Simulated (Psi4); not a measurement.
# ZnHBr (SMILES [ZnH][Br]) at PBE0/def2-SVP (sweep point 5), part 2 of 2

Psi4 1.11. Earlier steps stand in the parts before.

### 3 The doublet cation

Contents of job.dat:

```
memory 1600 MB

molecule system {
  1 2
  Zn    -0.193800    -0.111300    -0.118200
  Br     1.589400     0.729900     0.948500
  H     -1.406500    -0.683300    -0.843500
  symmetry c1
}

set {
  basis                def2-SVP
  reference            uks
  puream               true
  scf_type             pk
  dft_radial_points    99
  dft_spherical_points 590
  d_convergence        1e-06
  e_convergence        1e-06
  maxiter              150
}

energy_value, wavefunction = energy('pbe0', return_wfn=True)
print_variables()
```

The run is started by

```
$ psi4 -i job.dat -o job.out -n 1
```

job.out:

```text
Psi4 1.11 release

   => Loading Basis Set <=

    Name: DEF2-SVP
    Role: ORBITAL
    Keyword: BASIS

         ---------------------------------------------------------
                                   SCF
                              UKS Reference
                        1 Threads,   1525 MiB Core
         ---------------------------------------------------------

  ==> Geometry <==

    Molecular point group: c1
    Full point group: C1

    Geometry (in Angstrom), charge = 1, multiplicity = 2:

       Center              X                  Y                   Z               Mass
    ------------   -----------------  -----------------  -----------------  -----------------
         ZN          -0.000000472017    -0.000000696170    -1.219112177231    63.929142010000
         BR          -0.000000472017    -0.000000696170     1.022598903618    78.918337600000
         H            0.000066902886     0.000098673947    -2.743541698588     1.007825032230

  Running in c1 symmetry.

  Rotational constants: A = 1218956656.49579  B =      0.09106  C =      0.09106 [cm^-1]
  Rotational constants: A = 36543401224633.50781  B =   2729.93101  C =   2729.93101 [MHz]
  Nuclear repulsion =  263.194240811802160

  Charge       = 1
  Multiplicity = 2
  Electrons    = 65
  Nalpha       = 33
  Nbeta        = 32

  ==> Algorithm <==

  SCF Algorithm Type is PK.
  DIIS enabled.
  MOM disabled.
  Fractional occupation disabled.
  Guess Type is SAD.
  Energy threshold   = 1.00e-06
  Density threshold  = 1.00e-06
  Integral threshold = 1.00e-12

  ==> Primary Basis <==

  Basis Set: DEF2-SVP
    Blend: DEF2-SVP
    Number of shells: 26
    Number of basis functions: 68
    Number of Cartesian functions: 76
    Spherical Harmonics?: true
    Max angular momentum: 3

  ==> DFT Potential <==

   => LibXC <=

    Version 7.1.2

   => Composite Functional: PBE0 <=

    PBE0 Hyb-GGA Exchange-Correlation Functional

    Deriv               =              1
    GGA                 =           TRUE
    Meta                =          FALSE

    Exchange Hybrid     =           TRUE
    MP2 Hybrid          =          FALSE

   => Exchange Functionals <=

    0.7500   Perdew, Burke & Ernzerhof

   => Exact (HF) Exchange <=

    0.2500               HF

   => Correlation Functionals <=

    1.0000   Perdew, Burke & Ernzerhof

   => LibXC Density Thresholds  <==

    XC_HYB_GGA_XC_PBEH:  1.00E-15

   => Molecular Quadrature <=

    Radial Scheme          =       TREUTLER
    Pruning Scheme         =           NONE
    Nuclear Scheme         =       TREUTLER

    Blocking Scheme        =         OCTREE
    BS radius alpha        =              1
    Pruning alpha          =              1
    Radial Points          =             99
    Spherical Points       =            590
    Total Points           =         166206
    Total Blocks           =           1332
    Max Points             =            256
    Max Functions          =             67
    Weights Tolerance      =       1.00E-15

  ==> Integral Setup <==

  Using in-core PK algorithm.
   Calculation information:
      Number of atoms:                   3
      Number of AO shells:              26
      Number of primitives:             64
      Number of atomic orbitals:        76
      Number of basis functions:        68

      Integral cutoff                 1.00e-12
      Number of threads:                 1

  Performing in-core PK
  Using 5506062 doubles for integral storage.
  We computed 51402 shell quartets total.
  Whereas there are 61776 unique shell quartets.

  ==> DiskJK: Disk-Based J/K Matrices <==

    J tasked:                  Yes
    K tasked:                  Yes
    wK tasked:                  No
    Memory [MiB]:              930
    Schwarz Cutoff:          1E-12

  Cached 100.0% of DFT collocation blocks in 0.209 [GiB].

  Minimum eigenvalue in the overlap matrix is 3.8174569216E-02.
  Reciprocal condition number of the overlap matrix is 1.1901925303E-02.
    Using symmetric orthogonalization.

  ==> Pre-Iterations <==

  SCF Guess: Superposition of Atomic Densities via on-the-fly atomic UHF (no occupation information).

   -------------------------
    Irrep   Nso     Nmo
   -------------------------
     A         68      68
   -------------------------
    Total      68      68
   -------------------------

  ==> Iterations <==

                        Total Energy        Delta E     RMS |[F,P]|

   @UKS iter SAD: -4348.40894124597071   -4.34841e+03   0.00000e+00
   @UKS iter   1: -4350.71583862457464   -2.30690e+00   3.67877e-02 DIIS/ADIIS
   @UKS iter   2: -4315.24919363130266    3.54666e+01   7.36531e-02 DIIS/ADIIS
   @UKS iter   3: -4352.49544440956925   -3.72463e+01   1.45360e-02 DIIS/ADIIS
   @UKS iter   4: -4352.43386406742684    6.15803e-02   8.27897e-03 DIIS/ADIIS
   @UKS iter   5: -4352.65950084443830   -2.25637e-01   2.43979e-03 DIIS/ADIIS
   @UKS iter   6: -4352.67661285061331   -1.71120e-02   9.83850e-04 DIIS/ADIIS
   @UKS iter   7: -4352.67980458042439   -3.19173e-03   3.08868e-04 DIIS/ADIIS
   @UKS iter   8: -4352.68005846957567   -2.53889e-04   1.39116e-04 DIIS/ADIIS
   @UKS iter   9: -4352.68014805622079   -8.95866e-05   4.68396e-05 DIIS
   @UKS iter  10: -4352.68016107735548   -1.30211e-05   6.81951e-06 DIIS
   @UKS iter  11: -4352.68016165393874   -5.76583e-07   3.41819e-06 DIIS
   @UKS iter  12: -4352.68016170505052   -5.11118e-08   5.65129e-07 DIIS
  Energy and wave function converged.

  ==> Post-Iterations <==

   Electrons on quadrature grid:
      Nalpha   =   33.0000003005 ; deviation = 3.005e-07
      Nbeta    =   32.0000002658 ; deviation = 2.658e-07
      Ntotal   =   65.0000005663 ; deviation = 5.663e-07

   @Spin Contamination Metric:   2.442454047E-03
   @S^2 Expected:                7.500000000E-01
   @S^2 Observed:                7.524424540E-01
   @S   Expected:                5.000000000E-01
   @S   Observed:                5.000000000E-01

    Orbital Energies [Eh]
    ---------------------

    Alpha Occupied:

       1A   -483.527932     2A   -347.879055     3A    -62.961084
       4A    -56.753990     5A    -56.747561     6A    -56.746092
       7A    -42.629561     8A    -37.584453     9A    -37.583414
      10A    -37.583222    11A     -9.108482    12A     -6.928566
      13A     -6.911188    14A     -6.905036    15A     -5.155362
      16A     -3.532225    17A     -3.531885    18A     -3.530127
      19A     -3.011811    20A     -3.008826    21A     -3.003922
      22A     -2.991572    23A     -2.991342    24A     -1.119694
      25A     -0.799848    26A     -0.787221    27A     -0.783903
      28A     -0.780593    29A     -0.780581    30A     -0.663181
      31A     -0.662712    32A     -0.612253    33A     -0.535410

    Alpha Virtual:

      34A     -0.233371    35A     -0.189939    36A     -0.182808
      37A     -0.103565    38A      0.044985    39A      0.108750
      40A      0.204261    41A      0.204716    42A      0.205178
      43A      0.239560    44A      0.307118    45A      0.336488
      46A      0.370344    47A      0.381782    48A      0.679293
      49A      0.997934    50A      1.002112    51A      1.085451
      52A      1.085455    53A      1.312175    54A      1.474199
      55A      1.476093    56A      2.007892    57A      3.102422
      58A      3.102985    59A      3.138945    60A      3.169118
      61A      3.415022    62A      6.273603    63A      6.273608
      64A      6.274031    65A      6.274047    66A      6.277666
      67A      6.279389    68A      6.328135

    Beta Occupied:

       1A   -483.525092     2A   -347.879060     3A    -62.959664
       4A    -56.747852     5A    -56.746486     6A    -56.745052
       7A    -42.629059     8A    -37.583879     9A    -37.583294
      10A    -37.582674    11A     -9.104089    12A     -6.916013
      13A     -6.909277    14A     -6.903171    15A     -5.154452
      16A     -3.530837    17A     -3.530654    18A     -3.529841
      19A     -3.003469    20A     -3.002255    21A     -2.997428
      22A     -2.990561    23A     -2.990084    24A     -1.070664
      25A     -0.797301    26A     -0.783359    27A     -0.781242
      28A     -0.780103    29A     -0.780084    30A     -0.649904
      31A     -0.596248    32A     -0.534902

    Beta Virtual:

      33A     -0.497150    34A     -0.228813    35A     -0.182611
      36A     -0.182267    37A     -0.097973    38A      0.051325
      39A      0.124971    40A      0.247052    41A      0.252918
      42A      0.255759    43A      0.261135    44A      0.317490
      45A      0.378652    46A      0.382118    47A      0.384586
      48A      0.689749    49A      1.000916    50A      1.001986
      51A      1.085755    52A      1.085773    53A      1.313999
      54A      1.474521    55A      1.475384    56A      2.008079
      57A      3.126266    58A      3.127647    59A      3.162412
      60A      3.173201    61A      3.424479    62A      6.273867
      63A      6.273870    64A      6.275034    65A      6.275037
      66A      6.278933    67A      6.279601    68A      6.328660

    Final Occupation by Irrep:
              A
    DOCC [    32 ]
    SOCC [     1 ]
    NA   [    33 ]
    NB   [    32 ]

  @UKS Final Energy: -4352.68016170505052

   => Energetics <=

    Nuclear Repulsion Energy =            263.1942408118021604
    One-Electron Energy =               -6570.8784817961441149
    Two-Electron Energy =                2077.2288497299387018
    DFT Exchange-Correlation Energy =    -122.2247704506469717
    Empirical Dispersion Energy =           0.0000000000000000
    VV10 Nonlocal Energy =                  0.0000000000000000
    Total Energy =                      -4352.6801617050505229

  UHF NO Occupations:
  HONO-2 :   31  A 1.9998632
  HONO-1 :   32  A 1.9989770
  HONO-0 :   33  A 1.0000000
  LUNO+0 :   34  A 0.0010230
  LUNO+1 :   35  A 0.0001368
  LUNO+2 :   36  A 0.0000358
  LUNO+3 :   37  A 0.0000132

Computation Completed

Properties will be evaluated at   0.000000,   0.000000,   0.000000 [a0]

Properties computed using the SCF density matrix

 Multipole Moments:

 ------------------------------------------------------------------------------------
     Multipole            Electronic (a.u.)      Nuclear  (a.u.)        Total (a.u.)
 ------------------------------------------------------------------------------------

 L = 1.  Multiply by 2.5417464519 to convert [e a0] to [Debye]
 Dipole X            :         -0.0004091            0.0000684           -0.0003407
 Dipole Y            :         -0.0004099            0.0001010           -0.0003089
 Dipole Z            :          6.7152799           -6.6630711            0.0522088
 Magnitude           :                                                    0.0522108

 ------------------------------------------------------------------------------------

	total time  =          8 seconds =       0.13 minutes

  Variable Map:
  ----------------------------------------------------------------------------
  "CURRENT ENERGY"              =>   -4352.680161705051
  "CURRENT REFERENCE ENERGY"    =>   -4352.680161705051
  "DD SOLVATION ENERGY"         =>       0.000000000000
  "DFT FUNCTIONAL TOTAL ENERGY" =>   -4352.680161705051
  "DFT TOTAL ENERGY"            =>   -4352.680161705051
  "DFT VV10 ENERGY"             =>       0.000000000000
  "DFT XC ENERGY"               =>    -122.224770450647
  "GRID ELECTRONS ALPHA"        =>      33.000000300451
  "GRID ELECTRONS BETA"         =>      32.000000265835
  "GRID ELECTRONS TOTAL"        =>      65.000000566286
  "NUCLEAR REPULSION ENERGY"    =>     263.194240811802
  "ONE-ELECTRON ENERGY"         =>   -6570.878481796144
  "PCM POLARIZATION ENERGY"     =>       0.000000000000
  "PE ENERGY"                   =>       0.000000000000
  "SCF ITERATION ENERGY"        =>   -4352.680161705051
  "SCF ITERATIONS"              =>      12.000000000000
  "SCF TOTAL ENERGY"            =>   -4352.680161705051
  "TWO-ELECTRON ENERGY"         =>    2077.228849729939
  "XC GRID RADIAL POINTS"       =>      99.000000000000
  "XC GRID SPHERICAL POINTS"    =>     590.000000000000
  "XC GRID TOTAL POINTS"        =>  166206.000000000000

  Array Variable Map:
  ----------------------------------------------------------------------------
  "CURRENT DIPOLE"              =>      -0.000340688837 ... 0.052208758497 1 by 3
  "SCF DIPOLE"                  =>      -0.000340688837 ... 0.052208758497 1 by 3
  "SCF TOTAL ENERGIES"          =>   -4348.408941245971 ... -4352.680161705051 1 by 13

    Psi4 run time: 0:00:08.56
```

Run time: 10 s. Hardware: 1 thread of Intel Xeon Platinum 8259CL at 2.50GHz (Skylake/Cascade Lake), shared host; peak memory 0.49 GiB.

### 4 Summary of results

What follows sums up all 2 parts.

At PBE0/def2-SVP (sweep point 5):

| quantity | value |
| --- | --- |
| singlet ZnHBr: total energy | -4353.07823 Eh |
| singlet ZnHBr: dipole moment | 1.78 D |
| singlet ZnHBr: HOMO energy | -8.08 eV |
| singlet ZnHBr: LUMO energy | -0.26 eV |
| singlet ZnHBr: HOMO–LUMO gap | 7.82 eV |
| doublet cation: total energy | -4352.68016 Eh |
| doublet cation: HOMO energy (highest over α and β) | -14.56 eV |
| doublet cation: LUMO energy (lowest over α and β) | -13.53 eV |
| doublet cation: ⟨S²⟩ | 0.752 |
| vertical ionisation energy (to the doublet cation) | 10.832 eV |

The vertical ionisation energy comes to 10.83 eV (250 kcal/mol). −ε(HOMO) before ionisation, 8.08 eV, is 2.75 eV below this ionisation energy.
